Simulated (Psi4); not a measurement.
**AlClOF (SMILES [O][Al]([F])[Cl]) at UB2PLYP/aug-cc-pVDZ (density fitting for correlation, ints tolerance 1e-10, sweep point 5)**

What is the vertical electron affinity of AlClOF at UB2PLYP/aug-cc-pVDZ (density fitting for correlation, ints tolerance 1e-10, sweep point 5)? Input form: a Python script.

The calculation is run with Psi4 1.11.

4 further runs of the same task are left out: 4 set aside as unsound or not needed.

## Step 1: The structure to begin with

The species is AlClOF (4 atoms), meant as a doublet with charge 0. SMILES: `[O][Al]([F])[Cl]`. Geometry: relaxed at PBE0-D4/def2-TZVP.

Bond lengths: O1–Al2 1.724 Å, Al2–F3 1.632 Å, Al2–Cl4 2.063 Å. Angles: O1–Al2–F3 118.6°, O1–Al2–Cl4 118.4°, F3–Al2–Cl4 122.9°.

## Step 2: The energy at UB2PLYP/aug-cc-pVDZ (density fitting for correlation, ints tolerance 1e-10, sweep point 5)

calc.py reads:

```python
import psi4

psi4.set_memory('1600 MB')
psi4.set_num_threads(1)
psi4.core.set_output_file('psi4.out', False)

m = psi4.geometry("""
0 2
O      0.993300     0.591700     1.294800
Al     0.061900    -0.095200     0.016700
F      0.278100    -1.671200    -0.348900
Cl    -1.277700     1.114400    -0.982900
symmetry c1
""")

options = {'basis': 'aug-cc-pVDZ', 'reference': 'uks', 'puream': True, 'scf_type': 'direct', 'dft_radial_points': 99, 'dft_spherical_points': 590, 'num_frozen_docc': 12, 'ints_tolerance': 1e-10, 'maxiter': 150}
psi4.set_options(options)

E, wfn = psi4.energy('b2plyp', return_wfn=True)
print(f'b2plyp energy: {E:.10f} Eh')
```

Run with:

```bash
$ python calc.py
```

psi4.out:

```text
[...]
  Running in c1 symmetry.
[...]
  Nuclear repulsion =  186.705653566765818
[...]
  Multiplicity = 2
[...]
  Nalpha       = 24
  Nbeta        = 23
[...]
    Number of basis functions: 100
[...]
   @DF-UKS iter   1:  -876.66726714566050   -4.26931e-01   9.65461e-03 ADIIS/DIIS
[...]
   @UKS iter  16:  -877.27035133634990   -4.40618e-08   8.26625e-07 DIIS
[...]
   @S^2 Observed:                7.545002975E-01
[...]
    Orbital Energies [Eh]
    ---------------------
    Alpha Occupied:
       1A   -102.939066     2A    -57.167410     3A    -25.374496
       4A    -19.819429     5A     -9.937896     6A     -7.575374
       7A     -7.571816     8A     -7.571596     9A     -4.545365
      10A     -3.001819    11A     -2.999555    12A     -2.998241
      13A     -1.349503    14A     -1.149714    15A     -0.958522
      16A     -0.590588    17A     -0.543844    18A     -0.532164
      19A     -0.527230    20A     -0.505644    21A     -0.469429
      22A     -0.455232    23A     -0.419657    24A     -0.416231
    Alpha Virtual:
      25A     -0.025143    26A      0.006710    27A      0.022629
[...]
  @UKS Final Energy:  -877.27035133634990
   => Energetics <=
    Nuclear Repulsion Energy =            186.7056535667658181
    One-Electron Energy =               -1587.2924353641137714
    Two-Electron Energy =                 554.8471527298573847
    DFT Exchange-Correlation Energy =     -31.5307222688591757
    Empirical Dispersion Energy =           0.0000000000000000
    VV10 Nonlocal Energy =                  0.0000000000000000
    Total Energy =                       -877.2703513363499042
[...]
 Multipole Moments:
 ------------------------------------------------------------------------------------
     Multipole            Electronic (a.u.)      Nuclear  (a.u.)        Total (a.u.)
 ------------------------------------------------------------------------------------
 L = 1.  Multiply by 2.5417464519 to convert [e a0] to [Debye]
 Dipole X            :         -0.3876941            0.2281060           -0.1595881
 Dipole Y            :         -0.9852340            1.0524720            0.0672380
 Dipole Z            :         -0.7988956            0.6504613           -0.1484343
 Magnitude           :                                                    0.2280835
[...]
```

The script printed:

```text
b2plyp energy: -877.4523940352 Eh
```

Wall time 27 s (1 thread of INTEL XEON PLATINUM 8581C at 2.10GHz (Emerald Rapids), shared host); peak memory 0.86 GiB.

## Step 3: The singlet anion

calc.py reads:

```python
import psi4

psi4.set_memory(1600000000)
psi4.set_num_threads(1)
psi4.set_output_file('run.log', False)

molecule = psi4.geometry("""
-1 1
O      0.993300     0.591700     1.294800
Al     0.061900    -0.095200     0.016700
F      0.278100    -1.671200    -0.348900
Cl    -1.277700     1.114400    -0.982900
units angstrom
symmetry c1
""")

psi4.set_options({
    'basis': 'aug-cc-pVDZ',
    'puream': True,
    'scf_type': 'direct',
    'dft_radial_points': 99,
    'dft_spherical_points': 590,
    'num_frozen_docc': 12,
    'ints_tolerance': 1e-10,
    'maxiter': 60,
})

energy_value, wavefunction = psi4.energy("B2PLYP", molecule=molecule, return_wfn=True)
print(f'total energy {energy_value:.8f} hartree = {energy_value * 27.211386:.5f} eV')
for k, v in sorted(psi4.core.scalar_variables().items()):
    print(f'{k:45s} {v:18.10f}')
```

Run with:

```bash
$ python calc.py
```

run.log:

```text
[...]
  Running in c1 symmetry.
[...]
  Nuclear repulsion =  186.705653566765818
[...]
  Multiplicity = 1
[...]
  Nalpha       = 24
  Nbeta        = 24
[...]
    Number of basis functions: 100
[...]
   @DF-RKS iter   1:  -876.94066537394099   -7.00329e-01   9.68832e-03 DIIS/ADIIS
[...]
   @RKS iter  15:  -877.35199518644572   -4.28918e-09   2.45978e-07 DIIS
[...]
    Orbital Energies [Eh]
    ---------------------
    Doubly Occupied:
       1A   -102.749680     2A    -56.905982     3A    -25.175583
       4A    -19.442519     5A     -9.749859     6A     -7.386918
       7A     -7.384106     8A     -7.383607     9A     -4.286465
      10A     -2.742649    11A     -2.741045    12A     -2.737139
      13A     -1.152796    14A     -0.774683    15A     -0.741999
      16A     -0.391828    17A     -0.338856    18A     -0.338439
      19A     -0.301439    20A     -0.242374    21A     -0.237521
      22A     -0.135215    23A     -0.085618    24A     -0.083180
[...]
  @RKS Final Energy:  -877.35199518644572
   => Energetics <=
    Nuclear Repulsion Energy =            186.7056535667658181
    One-Electron Energy =               -1598.4481823460687338
    Two-Electron Energy =                 566.0480768020771620
    DFT Exchange-Correlation Energy =     -31.6575432092198703
    Empirical Dispersion Energy =           0.0000000000000000
    VV10 Nonlocal Energy =                  0.0000000000000000
    Total Energy =                       -877.3519951864457198
[...]
 Multipole Moments:
 ------------------------------------------------------------------------------------
     Multipole            Electronic (a.u.)      Nuclear  (a.u.)        Total (a.u.)
 ------------------------------------------------------------------------------------
 L = 1.  Multiply by 2.5417464519 to convert [e a0] to [Debye]
 Dipole X            :         -1.7947998            0.2281060           -1.5666937
 Dipole Y            :         -1.5438996            1.0524720           -0.4914276
 Dipole Z            :         -2.5469409            0.6504613           -1.8964796
 Magnitude           :                                                    2.5085185
[...]
```

The script printed:

```text
total energy -877.56690489 hartree = -23879.81179 eV
B2PLYP DOUBLE-HYBRID CORRECTION ENERGY             -0.2149097084
B2PLYP TOTAL ENERGY                              -877.5669048948
CURRENT ENERGY                                   -877.5669048948
CURRENT REFERENCE ENERGY                         -877.3519951864
DD SOLVATION ENERGY                                 0.0000000000
DFT FUNCTIONAL TOTAL ENERGY                      -877.3519951864
DFT TOTAL ENERGY                                 -877.5669048948
DFT VV10 ENERGY                                     0.0000000000
DFT XC ENERGY                                     -31.6575432092
DOUBLE-HYBRID CORRECTION ENERGY                    -0.2149097084
GRID ELECTRONS ALPHA                               23.9999999232
GRID ELECTRONS BETA                                23.9999999232
GRID ELECTRONS TOTAL                               47.9999998464
NUCLEAR REPULSION ENERGY                          186.7056535668
ONE-ELECTRON ENERGY                             -1598.4481823461
PCM POLARIZATION ENERGY                             0.0000000000
PE ENERGY                                           0.0000000000
SCF ITERATION ENERGY                             -877.3519951864
SCF ITERATIONS                                     15.0000000000
SCF TOTAL ENERGY                                 -877.3519951864
TWO-ELECTRON ENERGY                               566.0480768021
XC GRID RADIAL POINTS                              99.0000000000
XC GRID SPHERICAL POINTS                          590.0000000000
XC GRID TOTAL POINTS                           228670.0000000000
```

Run time: 30 s. Hardware: 1 thread of INTEL XEON PLATINUM 8581C at 2.10GHz (Emerald Rapids), shared host; peak memory 0.86 GiB.

## Step 4: Results

Level: UB2PLYP/aug-cc-pVDZ (density fitting for correlation, ints tolerance 1e-10, sweep point 5), 12 core orbitals frozen.

| quantity | value |
| --- | --- |
| doublet AlClOF: total energy | -877.45239 Eh |
| doublet AlClOF: HOMO energy (SCF part's orbitals) (highest over α and β) | -11.19 eV |
| doublet AlClOF: LUMO energy (SCF part's orbitals) (lowest over α and β) | -2.71 eV |
| doublet AlClOF: ⟨S²⟩ | 0.754 |
| singlet anion: total energy | -877.56690 Eh |
| singlet anion: HOMO energy (SCF part's orbitals) | -2.26 eV |
| singlet anion: LUMO energy (SCF part's orbitals) | 3.24 eV |
| singlet anion: HOMO–LUMO gap (to an unbound level, set by the basis) | 5.51 eV |
| vertical electron affinity (to the singlet anion) | 3.116 eV |

In words: At fixed nuclei the extra electron is bound by 3.12 eV (301 kJ/mol).
